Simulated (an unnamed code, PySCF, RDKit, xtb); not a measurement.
# CH4AlClZn: a search for the lowest isomer, part 2 of 2

Only the formula CH4AlClZn is given. Aim: find the structure of lowest free energy at 298.15 K, then its properties.

xtb, the unnamed code and PySCF; isolated molecules. Earlier steps stand in the parts before.

### Step 10. c345a at MP2/def2-TZVPP

Input file input.yaml:

```yaml
crystal:
  periodic: [false, false, false]
  atoms:
    - {symbol: C, position_ang: [-2.147224, -0.254160, -0.704534]}
    - {symbol: Al, position_ang: [-3.345029, 1.303787, -0.769973]}
    - {symbol: Cl, position_ang: [-3.599313, 2.414010, 1.062674]}
    - {symbol: Zn, position_ang: [-1.823986, 3.105777, -1.934403]}
    - {symbol: H, position_ang: [-1.847524, -0.594329, -1.703271]}
    - {symbol: H, position_ang: [-1.241869, -0.074444, -0.114784]}
    - {symbol: H, position_ang: [-2.682888, -1.087121, -0.226352]}
    - {symbol: H, position_ang: [-4.544193, 1.462719, -1.804009]}
basis:
  gaussian: {orbitals: def2-TZVPP}
correlation: {method: mp2, frozen_orbitals: {Cl: 5, H: 0, C: 1, Al: 5, Zn: 5}}
```

Run with:

```sh
$ dft run input.yaml --threads 1 --pin off --max-ram 2610MiB --events-out events.jsonl --progress --plain --runs-dir runs
```

Log:

```text
Warning: RAYON_NUM_THREADS=1 ignored (pool sized by the plan → 1); use --threads N
Functional definition: HF
  name "HF"
  exchange = exact_x
  correlation = 0
1439 factors; integrals over basis functions are off by at most 1.3e-3 eV
mean field evaluation 1: about -68557.2081 eV, gradient 2.9e1 eV
mean field evaluation 2: about -68557.3310 eV, gradient 2.9e1 eV
mean field evaluation 4: about -68559.6258 eV, gradient 3.5e0 eV
mean field evaluation 8: about -68559.6599 eV, gradient 3.9e-1 eV
mean field -68559.66031449 eV, -2519.5210451508 hartree, gradient 1.8e-6 eV, S^2 0.000000; 0 other end points of the search recorded, 0 dependent functions left out
16 core orbitals not correlated, not the lowest: weight in the atoms' cores, before any rotation towards them, 1.000 or more for the frozen orbitals, at most 0.000 for the correlated occupied ones
reference -68559.66031449 eV, -2519.5210451508 hartree; 19, 19 occupied and 200, 200 virtual orbitals, 1439 factors
second order -34.94576803 eV of doubles, -0.00000000 eV of singles
Total energy: -68594.60608252 eV, -2520.8052784387 hartree
```

Run time: 26 s. Hardware: 1 thread of Intel Xeon at 2.50GHz (Skylake/Cascade Lake), shared host.

### Step 11. c176a at CCSD(T)/def2-SVP

Input file input.yaml:

```yaml
crystal:
  periodic: [false, false, false]
  atoms:
    - {symbol: C, position_ang: [-1.505296, -1.116252, -0.387487]}
    - {symbol: Al, position_ang: [-1.172100, 0.688443, 0.186206]}
    - {symbol: Cl, position_ang: [0.814393, 1.454600, 0.067556]}
    - {symbol: Zn, position_ang: [-1.764846, -1.345697, -2.269986]}
    - {symbol: H, position_ang: [-2.271929, 1.717506, 0.674475]}
    - {symbol: H, position_ang: [-2.400322, -1.493348, 0.128506]}
    - {symbol: H, position_ang: [-0.653809, -1.752970, -0.107165]}
    - {symbol: H, position_ang: [-1.975302, -1.519108, -3.785869]}
basis:
  gaussian:
    orbitals: def2-SVP
correlation:
  method: ccsd_t
  frozen_orbitals: {Cl: 5, H: 0, C: 1, Al: 5, Zn: 5}
```

Run with:

```sh
$ dft run input.yaml --threads 1 --pin off --max-ram 2610MiB --events-out events.jsonl --progress --plain --runs-dir runs
```

Log (excerpt; [...] marks lines left out):

```text
Warning: RAYON_NUM_THREADS=1 ignored (pool sized by the plan → 1); use --threads N
Functional definition: HF
  name "HF"
[...]
969 factors; integrals over basis functions are off by at most 1.1e-3 eV
[...]
mean field -68544.91665869 eV, -2518.9792257935 hartree, gradient 1.7e-6 eV, S^2 0.000000; 0 other end points of the search recorded, 0 dependent functions left out
16 core orbitals not correlated, not the lowest: weight in the atoms' cores, before any rotation towards them, 1.000 or more for the frozen orbitals, at most 0.000 for the correlated occupied ones
reference -68544.91665869 eV, -2518.9792257935 hartree; 19, 19 occupied and 66, 66 virtual orbitals, 969 factors
second order -19.48819177 eV of doubles, -0.00000000 eV of singles
cycle   1  -19.09177365 eV  change    4.0e-1 eV  update   1.2e-1
[...]
cycle   9  -19.79662094 eV  change   -1.1e-5 eV  update   3.0e-5
perturbative correction -0.56437127 eV, -0.0207402616 hartree
Total energy: -68565.27765090 eV, -2519.7274784561 hartree
```

Wall time 28 s (1 thread of Intel Xeon at 2.50GHz (Skylake/Cascade Lake), shared host).

### Step 12. The ranking

Energies in kcal/mol from c345a; G adds the thermal terms to the CCSD(T)/def2-SVP + MP2/def2-TZVPP - MP2/def2-SVP energy.

| label | SMILES | spin | B3LYP/6-31G* | HF/def2-SVP | MP2/def2-SVP | CCSD(T)/def2-SVP + MP2/def2-TZVPP - MP2/def2-SVP | G | share at equilibrium | T1 |
| --- | --- | --- | --- | --- | --- | --- | --- | --- | --- |
| c345a | [CH3][AlH]([Cl])[Zn] ‡ | singlet | 0.0 | 0.0 | 0.0 | 0.0 | 0.0 | 100.0 % | 0.009 |
| c176a | [Cl][AlH][CH2][ZnH] | singlet | 1.7 | 6.9 | 2.2 | 8.9 | 6.7 | < 0.1 % | 0.012 |

‡ marks the bonded skeleton alone, with all bonds drawn single: no Lewis structure was assigned that passes a check against the bond lengths.

Lowest found: c345a, `[CH3][AlH]([Cl])[Zn]` ‡, a singlet of point group C1. Bond lengths: C1–Al2 1.966 Å, Al2–Cl3 2.158 Å, Al2–Zn4 2.630 Å, C1–H5 1.097 Å, C1–H6 1.095 Å, C1–H7 1.100 Å, Al2–H8 1.591 Å. Some angles: C1–Al2–Cl3 116.8°, C1–Al2–Zn4 101.8°, Cl3–Al2–Zn4 95.3°, C1–Al2–H8 124.0°, Cl3–Al2–H8 114.3°, Zn4–Al2–H8 94.6°, Al2–C1–H5 112.5°, Al2–C1–H6 113.0°, Al2–C1–H7 108.5°, H5–C1–H6 108.4°.

```xyz
8

C    -2.1472   -0.2542   -0.7045
Al   -3.3450    1.3038   -0.7700
Cl   -3.5993    2.4140    1.0627
Zn   -1.8240    3.1058   -1.9344
H    -1.8475   -0.5943   -1.7033
H    -1.2419   -0.0744   -0.1148
H    -2.6829   -1.0871   -0.2264
H    -4.5442    1.4627   -1.8040
```

‡ marks the bonded skeleton alone, with all bonds drawn single: no Lewis structure was assigned that passes a check against the bond lengths.

### Step 13. Density, orbitals and dipole (PBE0/def2-TZVPD)

Input file input.yaml:

```yaml
crystal:
  periodic: [false, false, false]
  atoms:
    - {symbol: C, position_ang: [-2.147224, -0.254160, -0.704534]}
    - {symbol: Al, position_ang: [-3.345029, 1.303787, -0.769973]}
    - {symbol: Cl, position_ang: [-3.599313, 2.414010, 1.062674]}
    - {symbol: Zn, position_ang: [-1.823986, 3.105777, -1.934403]}
    - {symbol: H, position_ang: [-1.847524, -0.594329, -1.703271]}
    - {symbol: H, position_ang: [-1.241869, -0.074444, -0.114784]}
    - {symbol: H, position_ang: [-2.682888, -1.087121, -0.226352]}
    - {symbol: H, position_ang: [-4.544193, 1.462719, -1.804009]}
basis:
  gaussian: {orbitals: def2-TZVPD}
output: {forces: true, orbitals: {seedname: orbitals}}
hamiltonian: {xc: pbe0}
```

Run with:

```sh
$ dft run input.yaml --threads 1 --pin off --max-ram 2610MiB --events-out events.jsonl --progress --plain --runs-dir runs
```

Log (excerpt; [...] marks lines left out):

```text
Warning: RAYON_NUM_THREADS=1 ignored (pool sized by the plan → 1); use --threads N
Functional definition: PBE0
  name "PBE0"
[...]
1517 factors; their error is unknown
[...]
mean field -68629.27108329 eV, -2522.0791937201 hartree, gradient 1.2e-5 eV, S^2 0.000000; 0 other end points of the search recorded, 0 dependent functions left out
[...]
reference -68629.27112856 eV, -2522.0791953839 hartree; 35, 35 occupied and 178, 178 virtual orbitals, 1517 factors
Total energy: -68629.27112856 eV, -2522.0791953839 hartree
Atom 0 at    -2.147224    -0.254160    -0.704534 Å, force    -0.001135     0.012396    -0.020558 eV/Å
Atom 1 at    -3.345029     1.303787    -0.769973 Å, force    -0.233528    -0.335307     0.465867 eV/Å
Atom 2 at    -3.599313     2.414010     1.062674 Å, force     0.052358    -0.129214    -0.245912 eV/Å
Atom 3 at    -1.823986     3.105777    -1.934403 Å, force     0.236742     0.281544    -0.182907 eV/Å
Atom 4 at    -1.847524    -0.594329    -1.703271 Å, force    -0.037634     0.053464     0.091840 eV/Å
Atom 5 at    -1.241869    -0.074444    -0.114784 Å, force    -0.091521     0.012909    -0.057827 eV/Å
Atom 6 at    -2.682888    -1.087121    -0.226352 Å, force     0.025541     0.092746    -0.041780 eV/Å
Atom 7 at    -4.544193     1.462719    -1.804009 Å, force     0.049177     0.011462    -0.008723 eV/Å
Dipole moment:     0.488066     0.159112    -0.558039 e Å
```

It took 31 s on 1 thread of Intel Xeon at 2.50GHz (Skylake/Cascade Lake), shared host; peak memory 0.63 GiB.

### Step 14. Frequencies after a tight-binding relaxation (GFN2-xTB)

Input file start.xyz:

```xyz
8
c345a
C     -2.147224    -0.254160    -0.704534
Al    -3.345029     1.303787    -0.769973
Cl    -3.599313     2.414010     1.062674
Zn    -1.823986     3.105777    -1.934403
H     -1.847524    -0.594329    -1.703271
H     -1.241869    -0.074444    -0.114784
H     -2.682888    -1.087121    -0.226352
H     -4.544193     1.462719    -1.804009
```

Run with:

```sh
$ xtb start.xyz --gfn 2 --ohess tight
```

Log (excerpt; [...] marks lines left out):

```text
* xtb version 6.7.1
[...]
          :  # basis functions                  32          :
[...]
          :  # electrons                        20          :
[...]
          :  Hamiltonian                  GFN2-xTB          :
[...]
          :  net charge                          0          :
          :  unpaired electrons                  0          :
[...]
   *** convergence criteria satisfied after 15 iterations ***
[...]
   *** GEOMETRY OPTIMIZATION CONVERGED AFTER 40 ITERATIONS ***
[...]
   *** convergence criteria satisfied after 3 iterations ***
[...]
         ::                     SUMMARY                     ::
         :::::::::::::::::::::::::::::::::::::::::::::::::::::
         :: total energy             -10.430386372419 Eh    ::
         :: gradient norm              0.000300411870 Eh/a0 ::
         :: HOMO-LUMO gap              4.728200963856 eV    ::
         ::.................................................::
         :: SCC energy               -10.506571869045 Eh    ::
         :: -> isotropic ES            0.047797599775 Eh    ::
         :: -> anisotropic ES          0.001770570004 Eh    ::
         :: -> anisotropic XC          0.001615533323 Eh    ::
         :: -> dispersion             -0.004961376726 Eh    ::
         :: repulsion energy           0.076185496626 Eh    ::
         :: add. restraining           0.000000000000 Eh    ::
         :: total charge               0.000000000000 e     ::
         :::::::::::::::::::::::::::::::::::::::::::::::::::::
[...]
        10        2.0000           -0.3791955             -10.3184 (HOMO)
        11                         -0.2054373              -5.5902 (LUMO)
[...]
     #   Z          covCN         q      C6AA      α(0)
     1   6 C        3.608    -0.214    25.386     7.279
     2  13 Al       3.406     0.280    95.359    19.899
     3  17 Cl       0.950    -0.251   107.104    15.833
     4  30 Zn       1.102     0.221   123.975    21.829
     5   1 H        0.924     0.041     2.441     2.443
     6   1 H        0.923     0.040     2.444     2.445
     7   1 H        0.924     0.057     2.237     2.339
     8   1 H        0.879    -0.174     9.052     4.710
[...]
          | TOTAL ENERGY              -10.430386372423 Eh   |
          | TOTAL ENTHALPY            -10.379717793863 Eh   |
          | TOTAL FREE ENERGY         -10.422131647123 Eh   |
          | GRADIENT NORM               0.000300417615 Eh/α |
[...]
```

### Step 15. Electronic excitations (TD-PBE0/def2-SVPD)

An in-house driver calls PySCF's response routines at TD-PBE0/def2-SVPD; it has no typed input.

Log:

```text
coarse grid: 35176 points
cycle   1  E = -2521.4868981986  dE = -3.906e-01  |g| = 4.798e-01  |ddm| = 3.092e+00
cycle   2  E = -2521.4573971263  dE =  2.950e-02  |g| = 6.234e-01  |ddm| = 1.726e+00
cycle   3  E = -2521.5492243569  dE = -9.183e-02  |g| = 3.979e-02  |ddm| = 8.548e-01
cycle   4  E = -2521.5495289774  dE = -3.046e-04  |g| = 1.983e-02  |ddm| = 8.175e-02
cycle   5  E = -2521.5496024192  dE = -7.344e-05  |g| = 3.342e-03  |ddm| = 2.912e-02
cycle   6  E = -2521.5496056260  dE = -3.207e-06  |g| = 1.304e-03  |ddm| = 7.977e-03
final grid: 69376 points
cycle   7  E = -2521.5495979042  dE =  1.029e-07  |g| = 1.539e-03  |ddm| = 4.535e-03
cycle   8  E = -2521.5495975827  dE =  3.215e-07  |g| = 1.971e-03  |ddm| = 4.083e-03
cycle   9  E = -2521.5495984697  dE = -8.870e-07  |g| = 1.160e-04  |ddm| = 2.268e-03
cycle  10  E = -2521.5495984721  dE = -2.436e-09  |g| = 1.448e-05  |ddm| = 1.681e-04
cycle  11  E = -2521.5495984722  dE = -5.093e-11  |g| = 4.136e-06  |ddm| = 2.116e-05
converged SCF energy = -2521.5495984722

Static polarisability (au): isotropic 98.499, principal 81.073 92.016 122.407

Singlet excitations
state   eV       nm        f      main configurations
  1   4.5191    274.4   0.01711   H-1->L 0.98
  2   4.6975    263.9   0.58774   H->L 0.93
  3   5.4146    229.0   0.18326   H->L+1 0.75, H->L+2 0.19
  4   5.4763    226.4   0.20778   H->L+2 0.74, H->L+1 0.20
  5   5.6325    220.1   0.01011   H-2->L 0.73, H-1->L+1 0.20
  6   5.6732    218.5   0.00607   H-1->L+1 0.77, H-2->L 0.21
  7   5.7370    216.1   0.04721   H-1->L+2 0.77, H-3->L 0.15
  8   5.9050    210.0   0.14944   H-3->L 0.79, H-1->L+2 0.13

Triplet excitations (Tamm-Dancoff, eV): 2.8734 4.0386 4.0507
```

The roots found:

| excited state | energy (eV) | strength |
| --- | --- | --- |
| 1 | 4.519 | 0.0171 |
| 2 | 4.697 | 0.5877 |
| 3 | 5.415 | 0.1833 |
| 4 | 5.476 | 0.2078 |
| 5 | 5.633 | 0.0101 |
| 6 | 5.673 | 0.0061 |
| 7 | 5.737 | 0.0472 |
| 8 | 5.905 | 0.1494 |

### Step 16. NMR shieldings (GIAO PBE0/pcSseg-1)

An in-house driver calls PySCF's response routines at GIAO PBE0/pcSseg-1; it has no typed input.

Log:

```text
coarse grid: 35176 points
cycle   1  E = -2521.7157863464  dE = -3.920e-01  |g| = 8.911e-01  |ddm| = 2.458e+00
cycle   2  E = -2521.6080660155  dE =  1.077e-01  |g| = 1.469e+00  |ddm| = 1.566e+00
cycle   3  E = -2521.8115120090  dE = -2.034e-01  |g| = 1.070e-01  |ddm| = 7.635e-01
cycle   4  E = -2521.8129649128  dE = -1.453e-03  |g| = 4.781e-02  |ddm| = 1.392e-01
cycle   5  E = -2521.8134724035  dE = -5.075e-04  |g| = 9.099e-03  |ddm| = 4.518e-02
cycle   6  E = -2521.8134859986  dE = -1.360e-05  |g| = 2.776e-03  |ddm| = 1.170e-02
cycle   7  E = -2521.8134877540  dE = -1.755e-06  |g| = 5.271e-04  |ddm| = 3.203e-03
final grid: 69376 points
cycle   8  E = -2521.8135103194  dE = -6.727e-08  |g| = 7.106e-04  |ddm| = 1.357e-03
cycle   9  E = -2521.8135102523  dE =  6.701e-08  |g| = 1.191e-03  |ddm| = 1.281e-03
cycle  10  E = -2521.8135103868  dE = -1.344e-07  |g| = 1.342e-04  |ddm| = 5.992e-04
cycle  11  E = -2521.8135103896  dE = -2.856e-09  |g| = 1.592e-05  |ddm| = 1.304e-04
cycle  12  E = -2521.8135103897  dE = -5.684e-11  |g| = 3.946e-06  |ddm| = 2.031e-05
converged SCF energy = -2521.8135103897

GIAO shielding tensors (ppm)
atom      isotropic    diamagn.    paramagn.     s11        s22        s33       span
  0 C      186.638     252.386     -65.748    179.266    187.545    193.102     13.836
  1 Al     369.837     792.416    -422.579    320.930    353.352    435.229    114.299
  2 Cl     897.456    1147.800    -250.344    796.907    901.021    994.440    197.534
  3 Zn    2455.144    2521.452     -66.308   2421.778   2449.601   2494.052     72.274
  4 H       31.774      30.603       1.171     27.564     29.162     38.596     11.032
  5 H       31.338      33.092      -1.754     27.344     29.445     37.225      9.881
  6 H       31.418      29.507       1.911     27.113     28.388     38.752     11.639
  7 H       26.074      25.223       0.851     23.145     23.982     31.095      7.950
```

Isotropic shieldings (absolute, not shifts):

| atoms | shielding (ppm) |
| --- | --- |
| C1 | 186.6 |
| Al2 | 369.8 |
| Cl3 | 897.5 |
| Zn4 | 2455.1 |
| H5 | 31.77 |
| H6 | 31.34 |
| H7 | 31.42 |
| H8 | 26.07 |

### Step 17. The cation at the same geometry (PBE0/def2-TZVPD)

input.yaml: that of step 13 with these lines changed.

```diff
@@ -12,4 +12,9 @@
 basis:
-  gaussian: {orbitals: def2-TZVPD}
-output: {forces: true, orbitals: {seedname: orbitals}}
-hamiltonian: {xc: pbe0}
+  gaussian:
+    orbitals: def2-TZVPD
+total_charge: 1
+magnetization:
+  spin_polarized: true
+  initial_magnetization: 1
+hamiltonian:
+  xc: pbe0
```

Run with:

```sh
$ dft run input.yaml --threads 1 --pin off --max-ram 2610MiB --events-out events.jsonl --progress --plain --runs-dir runs
```

Log:

```text
Warning: RAYON_NUM_THREADS=1 ignored (pool sized by the plan → 1); use --threads N
Functional definition: PBE0
  name "PBE0"
  parameter a = 0.25
  parameter kappa = 0.804
  parameter beta = 0.06672455060314922
  exchange = (1 - a)*pbe_x(kappa = kappa, mu = beta*pi^2/3) + a*exact_x
  correlation = pbe_c(beta = beta)
1517 factors; their error is unknown
mean field evaluation 1: about -68604.1620 eV, gradient 5.7e1 eV
mean field evaluation 2: about -68408.9376 eV, gradient 1.4e2 eV
mean field evaluation 4: about -68615.9010 eV, gradient 2.3e1 eV
mean field evaluation 8: about -68619.7899 eV, gradient 8.8e-1 eV
mean field evaluation 16: about -68619.8189 eV, gradient 5.1e-2 eV
mean field evaluation 32: about -68619.9509 eV, gradient 3.3e-5 eV
mean field -68619.95087946 eV, -2521.7366825469 hartree, gradient 1.0e-5 eV, S^2 0.758937; 5 other end points of the search recorded, 0 dependent functions left out
reference -68619.95092468 eV, -2521.7366842087 hartree; 35, 34 occupied and 178, 179 virtual orbitals, 1517 factors
Total energy: -68619.95092468 eV, -2521.7366842087 hartree
```

It took 2.4 min on 1 thread of Intel Xeon at 2.50GHz (Skylake/Cascade Lake), shared host; peak memory 1.2 GiB.

Difference from the parent: 9.32 eV.

### Step 18. The anion at the same geometry (PBE0/def2-TZVPD)

input.yaml: that of step 17 with these lines changed.

```diff
@@ -14,3 +14,6 @@
     orbitals: def2-TZVPD
-total_charge: 1
+scf:
+  lower_state_search: "off"
+hamiltonian:
+  xc: pbe0
 magnetization:
@@ -18,3 +21,2 @@
   initial_magnetization: 1
-hamiltonian:
-  xc: pbe0
+total_charge: -1
```

Run with:

```sh
$ dft run input.yaml --threads 1 --pin off --max-ram 2610MiB --events-out events.jsonl --progress --plain --runs-dir runs
```

Log (excerpt; [...] marks lines left out):

```text
Warning: RAYON_NUM_THREADS=1 ignored (pool sized by the plan → 1); use --threads N
Functional definition: PBE0
  name "PBE0"
[...]
1517 factors; their error is unknown
[...]
mean field -68630.05959220 eV, -2522.1081708881 hartree, gradient 7.9e-6 eV, S^2 0.756225; 0 other end points of the search recorded, 0 dependent functions left out
reference -68630.05964177 eV, -2522.1081727098 hartree; 36, 35 occupied and 177, 178 virtual orbitals, 1517 factors
Total energy: -68630.05964177 eV, -2522.1081727098 hartree
Checks for a lower state left out: stability, starts, cluster_reference, orbital_swaps, neighbouring_geometries, increment
```

Wall time 35 s (1 thread of Intel Xeon at 2.50GHz (Skylake/Cascade Lake), shared host); peak memory 0.7 GiB.

Parent less the species with the added electron: 0.79 eV.

### Step 19. The triplet at the same geometry (PBE0/def2-TZVPD)

input.yaml: that of step 18 with these lines changed.

```diff
@@ -1 +1,3 @@
+basis:
+  gaussian: {orbitals: def2-TZVPD}
 crystal:
@@ -11,12 +13,3 @@
     - {symbol: H, position_ang: [-4.544193, 1.462719, -1.804009]}
-basis:
-  gaussian:
-    orbitals: def2-TZVPD
-scf:
-  lower_state_search: "off"
-hamiltonian:
-  xc: pbe0
-magnetization:
-  spin_polarized: true
-  initial_magnetization: 1
-total_charge: -1
+magnetization: {spin_polarized: true, initial_magnetization: 2}
+hamiltonian: {xc: pbe0}
```

Run with:

```sh
$ dft run input.yaml --threads 1 --pin off --max-ram 2610MiB --events-out events.jsonl --progress --plain --runs-dir runs
```

Log:

```text
Warning: RAYON_NUM_THREADS=1 ignored (pool sized by the plan → 1); use --threads N
Functional definition: PBE0
  name "PBE0"
  parameter a = 0.25
  parameter kappa = 0.804
  parameter beta = 0.06672455060314922
  exchange = (1 - a)*pbe_x(kappa = kappa, mu = beta*pi^2/3) + a*exact_x
  correlation = pbe_c(beta = beta)
1517 factors; their error is unknown
mean field evaluation 1: about -68617.5072 eV, gradient 4.3e1 eV
mean field evaluation 2: about -68586.7273 eV, gradient 7.7e1 eV
mean field evaluation 4: about -68625.9378 eV, gradient 7.2e0 eV
mean field evaluation 8: about -68626.1540 eV, gradient 1.2e-1 eV
mean field evaluation 16: about -68626.2865 eV, gradient 2.7e-3 eV
mean field evaluation 32: about -68626.1872 eV, gradient 1.2e0 eV
mean field -68626.28648813 eV, -2521.9695118713 hartree, gradient 2.3e-5 eV, S^2 2.003508; 4 other end points of the search recorded, 0 dependent functions left out
reference -68626.28653730 eV, -2521.9695136782 hartree; 36, 34 occupied and 177, 179 virtual orbitals, 1517 factors
Total energy: -68626.28653730 eV, -2521.9695136782 hartree
```

Wall time 66 s (1 thread of Intel Xeon at 2.50GHz (Skylake/Cascade Lake), shared host); peak memory 0.81 GiB.

It lies 2.98 eV above the singlet.

### Step 20. What came out

This closing draws on all 2 parts.

| quantity | value |
| --- | --- |
| lowest structure found | [CH3][AlH]([Cl])[Zn] ‡, singlet, C1 |
| next finalist | [Cl][AlH][CH2][ZnH], singlet, 6.7 kcal/mol higher in G |
| share at equilibrium, among the finalists | 100.0 % |
| funnel | 24 starts, 22 minima at GFN2-xTB, 7 screening runs, 4 relaxed, 2 ranked |
| harmonic wavenumbers, lowest and highest (B3LYP/6-31G*) | 52 and 3125 cm⁻¹ |
| rotational constants, same geometry | 0.1043, 0.04951, 0.03654 cm⁻¹ |
| dipole moment (PBE0/def2-TZVPD) | 3.64 D |
| HOMO energy (PBE0/def2-TZVPD) | -7.42 eV |
| LUMO energy (PBE0/def2-TZVPD) | -2.29 eV |
| HOMO–LUMO gap (PBE0/def2-TZVPD) | 5.14 eV |
| lowest excitation (TD-PBE0/def2-SVPD) | 4.52 eV (f = 0.017) |
| strongest of the states computed, same level | 4.70 eV (f = 0.588) |
| lowest triplet excitation, same level, Tamm-Dancoff | 2.87 eV |
| vertical ionisation energy | 9.32 eV |
| vertical electron affinity | 0.79 eV |
| vertical triplet less singlet | +2.98 eV |

`[CH3][AlH]([Cl])[Zn]` ‡ comes out lowest. The margin of 6.7 kcal/mol over the next finalist is beyond the usual error of the last level; it says nothing of structures that weren't ranked. B3LYP/6-31G*, HF/def2-SVP and MP2/def2-SVP already put its bonding pattern lowest among the structures in one piece. The search is not exhaustive (a finite list of starts, one conformer a finalist), so a lower isomer can't be ruled out. Patterns outside the rules of the enumeration were met only by chance. The lowest isomer need not be the one that is made and kept in a bottle, which depends on barriers.

‡ marks the bonded skeleton alone, with all bonds drawn single: no Lewis structure was assigned that passes a check against the bond lengths.
